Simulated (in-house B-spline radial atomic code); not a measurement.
**Ts⁸⁺: excited configurations**

How much energy does it take to promote electrons of Ts⁸⁺ to other shells? Each configuration is solved by itself and compared with the reference.

Program: in-house B-spline radial atomic code version 1. Level of theory: Dirac-Hartree-Fock, average of configuration, Fermi nucleus, basis-set limit. These are calculated values, not measurements, unless marked.

### 1 The atom as given

- element: tennessine (Z = 117)
- charge: +8
- electrons: 109
- configuration: [Rn] 5f14 6d7 7s2
- Hamiltonian: Dirac-Coulomb
- nucleus: Fermi, rms radius 6.129 fm

The outer shells:

[Rn] 5f14 6d7 7s2
```
[Rn] core
5f [↑↓][↑↓][↑↓][↑↓][↑↓][↑↓][↑↓]
6d [↑↓][↑↓][↑ ][↑ ][↑ ]
7s [↑↓]
```

The boxes draw the filling by Hund's rule, which heavy ions in jj coupling don't follow; these runs average over all states of the configuration.

The configuration is taken from the isoelectronic series, and need not be the lowest at this charge.

The run's settings:

```ini
Z = 117
electrons = 109.0
configuration = [Rn] 5f14 6d7 7s2
hamiltonian = dirac
method = hf
spin_polarised = False
nucleus = fermi
rms_radius = 6.128898200322215
mass_number = 294
atomic_mass = 294.21084
speed_of_light = 137.035999084
```

The reference is known from an earlier run: -53475.936815 hartree in all. Up to eight levels, counted from the top:

```
orbital  occupation  energy (eV)  <r> (bohr)
  6s1/2           2      -333.61      0.8248
  6p1/2           2      -281.88      0.8656
  5f5/2           6      -268.83      0.6170
  5f7/2           8      -259.41      0.6308
  6p3/2           4      -207.71       1.059
  6d3/2         2.8      -142.07       1.216
  6d5/2         4.2      -135.01       1.276
  7s1/2           2      -119.00       1.648
```

### 2 [Xe] 4f14 5d9 5f14 6s2 6p6 6d7 7s2 11s1

Settings: those of step 1 with these lines changed.

```diff
@@ -2,3 +2,3 @@
 electrons = 109.0
-configuration = [Rn] 5f14 6d7 7s2
+configuration = [Xe] 4f14 5d9 5f14 6s2 6p6 6d7 7s2 11s1
 hamiltonian = dirac
```

Results of the run (chosen fields of its result record, rounded):

```text
{
  "status": "converged",
  "scf [iteration, energy, orbital gradient]": [
    [1, -53427.7112042, 4.97],
    [2, -53454.8856702, 0.467],
    [3, -53457.8192315, 0.162],
    [4, -53458.0689332, 0.0731],
    [5, -53458.101392, 0.0126],
    [6, -53458.1038636, 0.00442],
    [7, -53458.1040808, 0.000365],
    [8, -53458.1040816, 3.51e-05],
    [9, -53458.1040816, 5.92e-07]
  ],
  "energy [hartree]": {"total": -53458.1040816, "kinetic": 80596.5570123, "nuclear": -151476.907433, "coulomb": 18150.5674399, "exact_exchange": -728.321100802},
  "breit [hartree]": {"gaunt": 105.982, "retardation": -10.51772, "frequency_dependence": -3.082101},
  "qed [hartree]": {"uehling": -43.67528, "wichmann_kroll": 2.813228},
  "recoil [hartree]": 0.04430019,
  "orbitals [hartree, bohr; first row names the columns]": [
    ["name", "occ", "eps", "<r>"],
    ["1s1/2", 2.0, -7993.1711, 0.0089872],
    ["2s1/2", 2.0, -1674.8775, 0.036795],
    ["2p1/2", 2.0, -1637.0218, 0.028064],
    ["2p3/2", 4.0, -1121.3347, 0.042391],
    ["3s1/2", 2.0, -462.00817, 0.098368],
    ["3p1/2", 2.0, -442.55961, 0.090407],
    ["3p3/2", 4.0, -316.07723, 0.11587],
    ["3d3/2", 4.0, -284.84126, 0.098625],
    ["3d5/2", 6.0, -264.66863, 0.10535],
    ["4s1/2", 2.0, -141.19421, 0.21134],
    ["4p1/2", 2.0, -131.33428, 0.20632],
    ["4p3/2", 4.0, -94.450488, 0.25139],
    ["4d3/2", 4.0, -78.932848, 0.24268],
    ["4d5/2", 6.0, -73.266764, 0.25438],
    ["5s1/2", 2.0, -43.129818, 0.41638],
    ["5p1/2", 2.0, -38.479531, 0.42106],
    ["5p3/2", 4.0, -27.586643, 0.5053],
    ["4f5/2", 6.0, -53.032582, 0.23299],
    ["4f7/2", 8.0, -51.361226, 0.23838],
    ["5d3/2", 3.6, -20.762175, 0.52778],
    ["5d5/2", 5.4, -19.2395, 0.55124],
    ["5f5/2", 6.0, -10.796144, 0.61026],
    ["5f7/2", 8.0, -10.441839, 0.62339],
    ["6s1/2", 2.0, -13.063297, 0.81708],
    ["6p1/2", 2.0, -11.136315, 0.85585],
    ["6p3/2", 4.0, -8.3156004, 1.0407],
    ["6d3/2", 2.8, -5.831144, 1.1846],
    ["6d5/2", 4.2, -5.5493523, 1.2411],
    ["7s1/2", 2.0, -4.8401892, 1.6],
    ["11s1/2", 1.0, -0.79001724, 8.5961]
  ],
  "sum_r [bohr^k]": {"-1": 1296.104, "1": 54.8833, "2": 120.5762},
  "energy_minus_base [hartree]": 17.8327337
}
```

It took 2 s on 1 thread, shared host.

energy_minus_base is the energy less that of the reference run.

### 3 Run with [Rn] 5f14 6d7 7s1 10p1

Settings: those of step 2 with these lines changed.

```diff
@@ -2,3 +2,3 @@
 electrons = 109.0
-configuration = [Xe] 4f14 5d9 5f14 6s2 6p6 6d7 7s2 11s1
+configuration = [Rn] 5f14 6d7 7s1 10p1
 hamiltonian = dirac
```

Main fields:

```text
{
  "status": "converged",
  "scf [iteration, energy, orbital gradient]": [
    [1, -53445.3155629, 4.97],
    [2, -53469.8745564, 0.508],
    [3, -53472.2749788, 0.158],
    [4, -53472.4823174, 0.0701],
    [5, -53472.5101374, 0.0133],
    [6, -53472.512165, 0.00332],
    [7, -53472.5123145, 0.000466],
    [8, -53472.5123171, 2.21e-05],
    [9, -53472.5123171, 5.96e-07]
  ],
  "energy [hartree]": {"total": -53472.5123171, "kinetic": 80605.6422375, "nuclear": -151566.943232, "coulomb": 18219.7332533, "exact_exchange": -730.944575652},
  "breit [hartree]": {"gaunt": 105.9996, "retardation": -10.52097, "frequency_dependence": -3.082111},
  "qed [hartree]": {"uehling": -43.66658, "wichmann_kroll": 2.812715},
  "recoil [hartree]": 0.04427939,
  "orbitals [hartree, bohr; first row names the columns]": [
    ["name", "occ", "eps", "<r>"],
    ["1s1/2", 2.0, -7992.344, 0.0089872],
    ["2s1/2", 2.0, -1674.0347, 0.036795],
    ["2p1/2", 2.0, -1636.1819, 0.028064],
    ["2p3/2", 4.0, -1120.4994, 0.042392],
    ["3s1/2", 2.0, -461.21643, 0.098373],
    ["3p1/2", 2.0, -441.76572, 0.090412],
    ["3p3/2", 4.0, -315.29782, 0.11588],
    ["3d3/2", 4.0, -284.05391, 0.098629],
    ["3d5/2", 6.0, -263.88528, 0.10535],
    ["4s1/2", 2.0, -140.45268, 0.21137],
    ["4p1/2", 2.0, -130.59749, 0.20635],
    ["4p3/2", 4.0, -93.72358, 0.25145],
    ["4d3/2", 4.0, -78.212281, 0.24252],
    ["4d5/2", 6.0, -72.549275, 0.2542],
    ["5s1/2", 2.0, -42.499342, 0.41719],
    ["5p1/2", 2.0, -37.87699, 0.42196],
    ["5p3/2", 4.0, -27.04899, 0.5068],
    ["4f5/2", 6.0, -52.301258, 0.23313],
    ["4f7/2", 8.0, -50.631122, 0.23852],
    ["5d3/2", 4.0, -20.186424, 0.53116],
    ["5d5/2", 6.0, -18.675874, 0.55523],
    ["6s1/2", 2.0, -12.662446, 0.82587],
    ["6p1/2", 2.0, -10.769499, 0.86431],
    ["6p3/2", 4.0, -8.0268498, 1.0525],
    ["5f5/2", 6.0, -10.300925, 0.61658],
    ["5f7/2", 8.0, -9.9543108, 0.6303],
    ["6d3/2", 2.8, -5.6030727, 1.2051],
    ["6d5/2", 4.2, -5.3364545, 1.2629],
    ["7s1/2", 1.0, -4.7284783, 1.6231],
    ["10p1/2", 0.33333, -0.98671946, 6.797],
    ["10p3/2", 0.66667, -0.90893523, 7.3811]
  ],
  "sum_r [bohr^k]": {"-1": 1296.874, "1": 52.81012, "2": 94.40901},
  "energy_minus_base [hartree]": 3.42449818
}
```

It took 1.9 s on 1 thread, shared host.

### 4 Run with [Rn] 5f14 6d7 7s1 11g1

Settings: those of step 3 with these lines changed.

```diff
@@ -2,3 +2,3 @@
 electrons = 109.0
-configuration = [Rn] 5f14 6d7 7s1 10p1
+configuration = [Rn] 5f14 6d7 7s1 11g1
 hamiltonian = dirac
```

Main fields:

```text
{
  "status": "converged",
  "scf [iteration, energy, orbital gradient]": [
    [1, -53444.6781028, 4.97],
    [2, -53469.3891722, 0.507],
    [3, -53471.7302619, 0.158],
    [4, -53471.9340613, 0.0701],
    [5, -53471.9617933, 0.0132],
    [6, -53471.9637136, 0.00326],
    [7, -53471.9638533, 0.000448],
    [8, -53471.9638557, 2.29e-05],
    [9, -53471.9638557, 5.67e-07]
  ],
  "energy [hartree]": {"total": -53471.9638557, "kinetic": 80604.9593787, "nuclear": -151556.739216, "coulomb": 18210.7542442, "exact_exchange": -730.938262131},
  "breit [hartree]": {"gaunt": 105.9986, "retardation": -10.52083, "frequency_dependence": -3.08206},
  "qed [hartree]": {"uehling": -43.66653, "wichmann_kroll": 2.812711},
  "recoil [hartree]": 0.04427875,
  "orbitals [hartree, bohr; first row names the columns]": [
    ["name", "occ", "eps", "<r>"],
    ["1s1/2", 2.0, -7992.4307, 0.0089872],
    ["2s1/2", 2.0, -1674.1201, 0.036795],
    ["2p1/2", 2.0, -1636.2675, 0.028064],
    ["2p3/2", 4.0, -1120.5846, 0.042392],
    ["3s1/2", 2.0, -461.30054, 0.098373],
    ["3p1/2", 2.0, -441.84992, 0.090411],
    ["3p3/2", 4.0, -315.38166, 0.11588],
    ["3d3/2", 4.0, -284.13804, 0.098629],
    ["3d5/2", 6.0, -263.96932, 0.10535],
    ["4s1/2", 2.0, -140.53545, 0.21137],
    ["4p1/2", 2.0, -130.6803, 0.20635],
    ["4p3/2", 4.0, -93.80608, 0.25145],
    ["4d3/2", 4.0, -78.294978, 0.24252],
    ["4d5/2", 6.0, -72.631904, 0.2542],
    ["5s1/2", 2.0, -42.581226, 0.41719],
    ["5p1/2", 2.0, -37.95892, 0.42196],
    ["5p3/2", 4.0, -27.131027, 0.50681],
    ["4f5/2", 6.0, -52.384089, 0.23313],
    ["4f7/2", 8.0, -50.713919, 0.23852],
    ["5d3/2", 4.0, -20.268724, 0.53117],
    ["5d5/2", 6.0, -18.758242, 0.55524],
    ["6s1/2", 2.0, -12.744772, 0.82591],
    ["6p1/2", 2.0, -10.851975, 0.86436],
    ["6p3/2", 4.0, -8.1094928, 1.0525],
    ["5f5/2", 6.0, -10.383607, 0.6166],
    ["5f7/2", 8.0, -10.03703, 0.63032],
    ["6d3/2", 2.8, -5.6857772, 1.2049],
    ["6d5/2", 4.2, -5.419129, 1.2627],
    ["7s1/2", 1.0, -4.8094185, 1.6229],
    ["11g7/2", 0.44444, -0.3867269, 16.257],
    ["11g9/2", 0.55556, -0.38613073, 16.282]
  ],
  "sum_r [bohr^k]": {"-1": 1296.786, "1": 61.89356, "2": 336.294},
  "energy_minus_base [hartree]": 3.9729596
}
```

It took 2.5 s on 1 thread, shared host.

Radial density 4πr²n(r) and radial functions P(r) = rR(r):

```
r (bohr)      4πr²n    6d5/2    7s1/2   11g9/2
 0.00195      165.6   0.0002   0.1146   0.0000
 0.00335      213.9   0.0007   0.1118   0.0000
 0.00576      223.3   0.0031   0.0726   0.0000
 0.00990      190.6   0.0126  -0.0196   0.0000
  0.0170      197.8   0.0454  -0.1346   0.0000
  0.0292      239.0   0.1342  -0.1309   0.0000
  0.0502      199.8   0.2736   0.1122   0.0004
  0.0862      245.4   0.2250   0.1706   0.0033
   0.148      174.5  -0.2642  -0.2765   0.0180
   0.254      153.2  -0.2007   0.1469   0.0625
   0.437      84.76   0.5873   0.1253   0.1289
   0.751      42.95  -0.3713  -0.5274   0.1405
    1.29      13.86  -1.0363   0.8025   0.0217
    2.22     0.9193  -0.2823   0.5870  -0.1609
    3.81    0.02695  -0.0076   0.0309   0.1594
    6.54    0.03511   0.0000   0.0000  -0.1879
    11.2   0.005326   0.0000   0.0000  -0.0708
    19.3     0.1263   0.0000   0.0000   0.3554
    33.2  8.099e-06   0.0000   0.0000   0.0029
    57.0  4.792e-13   0.0000   0.0000   0.0000
```

Clear maxima of the radial density (full grid of the record): 0.0044, 0.029, 0.086, 0.19, 6.5, 19 bohr.

### 5 Configuration [Rn] 5f14 6d6 7s2 11f1

Settings: those of step 4 with these lines changed.

```diff
@@ -2,3 +2,3 @@
 electrons = 109.0
-configuration = [Rn] 5f14 6d7 7s1 11g1
+configuration = [Rn] 5f14 6d6 7s2 11f1
 hamiltonian = dirac
```

Main fields:

```text
{
  "status": "converged",
  "scf [iteration, energy, orbital gradient]": [
    [1, -53444.4434074, 4.97],
    [2, -53469.0098925, 0.4],
    [3, -53471.1825359, 0.157],
    [4, -53471.3786512, 0.0699],
    [5, -53471.4060878, 0.0119],
    [6, -53471.4079501, 0.00319],
    [7, -53471.4080863, 0.000446],
    [8, -53471.4080888, 3.79e-05],
    [9, -53471.4080888, 1.2e-06],
    [10, -53471.4080888, 1.18e-07]
  ],
  "energy [hartree]": {"total": -53471.4080888, "kinetic": 80608.3273421, "nuclear": -151546.877952, "coulomb": 18197.9176204, "exact_exchange": -730.775098741},
  "breit [hartree]": {"gaunt": 106.003, "retardation": -10.52108, "frequency_dependence": -3.08178},
  "qed [hartree]": {"uehling": -43.67245, "wichmann_kroll": 2.813051},
  "recoil [hartree]": 0.04427895,
  "orbitals [hartree, bohr; first row names the columns]": [
    ["name", "occ", "eps", "<r>"],
    ["1s1/2", 2.0, -7992.5523, 0.0089872],
    ["2s1/2", 2.0, -1674.2572, 0.036795],
    ["2p1/2", 2.0, -1636.3999, 0.028064],
    ["2p3/2", 4.0, -1120.7199, 0.042392],
    ["3s1/2", 2.0, -461.43527, 0.098372],
    ["3p1/2", 2.0, -441.98254, 0.090411],
    ["3p3/2", 4.0, -315.51307, 0.11588],
    ["3d3/2", 4.0, -284.26982, 0.098628],
    ["3d5/2", 6.0, -264.10076, 0.10535],
    ["4s1/2", 2.0, -140.66674, 0.21137],
    ["4p1/2", 2.0, -130.8082, 0.20635],
    ["4p3/2", 4.0, -93.934091, 0.25145],
    ["4d3/2", 4.0, -78.420965, 0.24252],
    ["4d5/2", 6.0, -72.757854, 0.2542],
    ["5s1/2", 2.0, -42.708407, 0.41711],
    ["5p1/2", 2.0, -38.080052, 0.42196],
    ["5p3/2", 4.0, -27.252815, 0.50683],
    ["4f5/2", 6.0, -52.511237, 0.23312],
    ["4f7/2", 8.0, -50.841, 0.23851],
    ["5d3/2", 4.0, -20.386751, 0.53114],
    ["5d5/2", 6.0, -18.876196, 0.55516],
    ["6s1/2", 2.0, -12.858332, 0.82228],
    ["6p1/2", 2.0, -10.941737, 0.86197],
    ["6p3/2", 4.0, -8.1795125, 1.0507],
    ["5f5/2", 6.0, -10.499871, 0.6158],
    ["5f7/2", 8.0, -10.153159, 0.62946],
    ["6d3/2", 2.4, -5.7607281, 1.1994],
    ["6d5/2", 3.6, -5.4925707, 1.2562],
    ["7s1/2", 2.0, -4.8224742, 1.6158],
    ["11f5/2", 0.42857, -0.50483425, 12.757],
    ["11f7/2", 0.57143, -0.50274569, 12.814]
  ],
  "sum_r [bohr^k]": {"-1": 1296.702, "1": 58.71253, "2": 221.0079},
  "energy_minus_base [hartree]": 4.52872657
}
```

It took 2.2 s on 1 thread, shared host.

### 6 [Xe] 4f14 5d10 5f14 6s2 6p5 6d7 7s2 10g1

Settings: those of step 5 with these lines changed.

```diff
@@ -2,3 +2,3 @@
 electrons = 109.0
-configuration = [Rn] 5f14 6d6 7s2 11f1
+configuration = [Xe] 4f14 5d10 5f14 6s2 6p5 6d7 7s2 10g1
 hamiltonian = dirac
```

Main fields:

```text
{
  "status": "converged",
  "scf [iteration, energy, orbital gradient]": [
    [1, -53440.0872034, 4.99],
    [2, -53465.3859985, 0.411],
    [3, -53467.6958634, 0.157],
    [4, -53467.9034779, 0.0702],
    [5, -53467.9325617, 0.0117],
    [6, -53467.9344609, 0.00349],
    [7, -53467.9345985, 0.000417],
    [8, -53467.9346004, 3.69e-05],
    [9, -53467.9346005, 1.1e-06]
  ],
  "energy [hartree]": {"total": -53467.9346005, "kinetic": 80600.6652262, "nuclear": -151523.897351, "coulomb": 18185.2657777, "exact_exchange": -729.96825384},
  "breit [hartree]": {"gaunt": 105.9828, "retardation": -10.51869, "frequency_dependence": -3.080514},
  "qed [hartree]": {"uehling": -43.67063, "wichmann_kroll": 2.812897},
  "recoil [hartree]": 0.04429689,
  "orbitals [hartree, bohr; first row names the columns]": [
    ["name", "occ", "eps", "<r>"],
    ["1s1/2", 2.0, -7992.7286, 0.0089872],
    ["2s1/2", 2.0, -1674.3975, 0.036795],
    ["2p1/2", 2.0, -1636.5446, 0.028064],
    ["2p3/2", 4.0, -1120.8556, 0.042392],
    ["3s1/2", 2.0, -461.56144, 0.098372],
    ["3p1/2", 2.0, -442.10766, 0.090411],
    ["3p3/2", 4.0, -315.63794, 0.11588],
    ["3d3/2", 4.0, -284.39731, 0.098627],
    ["3d5/2", 6.0, -264.22794, 0.10535],
    ["4s1/2", 2.0, -140.78871, 0.21136],
    ["4p1/2", 2.0, -130.92918, 0.20635],
    ["4p3/2", 4.0, -94.054158, 0.25146],
    ["4d3/2", 4.0, -78.545516, 0.2425],
    ["4d5/2", 6.0, -72.882413, 0.25418],
    ["5s1/2", 2.0, -42.822529, 0.41712],
    ["5p1/2", 2.0, -38.193289, 0.42224],
    ["5p3/2", 4.0, -27.36318, 0.50731],
    ["4f5/2", 6.0, -52.63544, 0.23311],
    ["4f7/2", 8.0, -50.965335, 0.2385],
    ["5d3/2", 4.0, -20.500012, 0.53055],
    ["5d5/2", 6.0, -18.991181, 0.55461],
    ["5f5/2", 6.0, -10.606277, 0.61475],
    ["5f7/2", 8.0, -10.261072, 0.6283],
    ["6s1/2", 2.0, -12.885112, 0.82045],
    ["6p1/2", 1.6667, -11.019978, 0.86067],
    ["6p3/2", 3.3333, -8.2621957, 1.0474],
    ["6d3/2", 2.8, -5.7899999, 1.196],
    ["6d5/2", 4.2, -5.5115408, 1.2526],
    ["7s1/2", 2.0, -4.8439417, 1.6104],
    ["10g7/2", 0.44444, -0.47905176, 12.902],
    ["10g9/2", 0.55556, -0.47831455, 12.922]
  ],
  "sum_r [bohr^k]": {"-1": 1296.506, "1": 59.01058, "2": 227.4258},
  "energy_minus_base [hartree]": 8.00221486
}
```

Run time: 2.3 s. Hardware: 1 thread, shared host.

### 7 Configuration [Rn] 5f14 6d6 7s2 7f1

Settings: those of step 6 with these lines changed.

```diff
@@ -2,3 +2,3 @@
 electrons = 109.0
-configuration = [Xe] 4f14 5d10 5f14 6s2 6p5 6d7 7s2 10g1
+configuration = [Rn] 5f14 6d6 7s2 7f1
 hamiltonian = dirac
```

Main fields:

```text
{
  "status": "converged",
  "scf [iteration, energy, orbital gradient]": [
    [1, -53445.7318612, 4.97],
    [2, -53470.0796247, 0.403],
    [3, -53472.3585677, 0.158],
    [4, -53472.5562105, 0.07],
    [5, -53472.5834599, 0.0122],
    [6, -53472.5853327, 0.00317],
    [7, -53472.5854695, 0.000488],
    [8, -53472.5854727, 3.61e-05],
    [9, -53472.5854728, 1.37e-06],
    [10, -53472.5854728, 1.19e-07]
  ],
  "energy [hartree]": {"total": -53472.5854728, "kinetic": 80609.3666508, "nuclear": -151574.492307, "coulomb": 18223.3597031, "exact_exchange": -730.819519378},
  "breit [hartree]": {"gaunt": 106.0025, "retardation": -10.52103, "frequency_dependence": -3.081747},
  "qed [hartree]": {"uehling": -43.67232, "wichmann_kroll": 2.813043},
  "recoil [hartree]": 0.04428065,
  "orbitals [hartree, bohr; first row names the columns]": [
    ["name", "occ", "eps", "<r>"],
    ["1s1/2", 2.0, -7992.3154, 0.0089872],
    ["2s1/2", 2.0, -1674.0191, 0.036795],
    ["2p1/2", 2.0, -1636.1621, 0.028064],
    ["2p3/2", 4.0, -1120.4815, 0.042392],
    ["3s1/2", 2.0, -461.19592, 0.098372],
    ["3p1/2", 2.0, -441.74333, 0.090411],
    ["3p3/2", 4.0, -315.27386, 0.11588],
    ["3d3/2", 4.0, -284.03068, 0.098629],
    ["3d5/2", 6.0, -263.86157, 0.10535],
    ["4s1/2", 2.0, -140.42827, 0.21137],
    ["4p1/2", 2.0, -130.56976, 0.20635],
    ["4p3/2", 4.0, -93.696127, 0.25145],
    ["4d3/2", 4.0, -78.182964, 0.24252],
    ["4d5/2", 6.0, -72.519954, 0.2542],
    ["5s1/2", 2.0, -42.472067, 0.41712],
    ["5p1/2", 2.0, -37.843944, 0.42197],
    ["5p3/2", 4.0, -27.017623, 0.50686],
    ["4f5/2", 6.0, -52.27322, 0.23312],
    ["4f7/2", 8.0, -50.603031, 0.23851],
    ["5d3/2", 4.0, -20.151995, 0.53117],
    ["5d5/2", 6.0, -18.641654, 0.5552],
    ["6s1/2", 2.0, -12.626324, 0.82252],
    ["6p1/2", 2.0, -10.710731, 0.86232],
    ["6p3/2", 4.0, -7.9521558, 1.0516],
    ["5f5/2", 6.0, -10.266345, 0.61591],
    ["5f7/2", 8.0, -9.919768, 0.62959],
    ["6d3/2", 2.4, -5.5377978, 1.2012],
    ["6d5/2", 3.6, -5.2708814, 1.2583],
    ["7s1/2", 2.0, -4.6086741, 1.6201],
    ["7f5/2", 0.42857, -1.6882993, 3.418],
    ["7f7/2", 0.57143, -1.6765718, 3.45]
  ],
  "sum_r [bohr^k]": {"-1": 1296.938, "1": 49.38744, "2": 51.22846},
  "energy_minus_base [hartree]": 3.35134257
}
```

Wall time 1.9 s (1 thread, shared host).

### 8 Energies above the reference

| net move | configuration | energy above the reference (eV) | largest <r> (bohr) |
| --- | --- | --- | --- |
| 6d → 7f | [Rn] 5f14 6d6 7s2 7f1 | 91.195 | 3.45 |
| 7s → 10p | [Rn] 5f14 6d7 7s1 10p1 | 93.185 | 7.38 |
| 7s → 11g | [Rn] 5f14 6d7 7s1 11g1 | 108.11 | 16.3 |
| 6d → 11f | [Rn] 5f14 6d6 7s2 11f1 | 123.23 | 12.8 |
| 6p → 10g | [Xe] 4f14 5d10 5f14 6s2 6p5 6d7 7s2 10g1 | 217.75 | 12.9 |
| 5d → 11s | [Xe] 4f14 5d9 5f14 6s2 6p6 6d7 7s2 11s1 | 485.25 | 8.60 |

Quantum defects of the promoted electron, δ = n − ζ/√(−2ε) with ζ = 9 and ε its orbital energy in hartree:

| promotion | δ |
| --- | --- |
| 7s → 10p | 3.418 |
| 7s → 11g | 0.762 |
| 6d → 11f | 2.033 |
| 6p → 10g | 0.801 |
| 5d → 11s | 3.840 |

The lowest of them is 6d → 7f at 91.195 eV and the highest 5d → 11s at 485.25 eV. Koopmans' estimate of the ionisation threshold is 119.00 eV; 3 configurations exceed it by over 2 % and could autoionise. Two partly filled shells share a symmetry and can mix in the average, which may lower the energy, for: 5d → 11s. These are averages over configurations, without correlation, not spectroscopic levels.
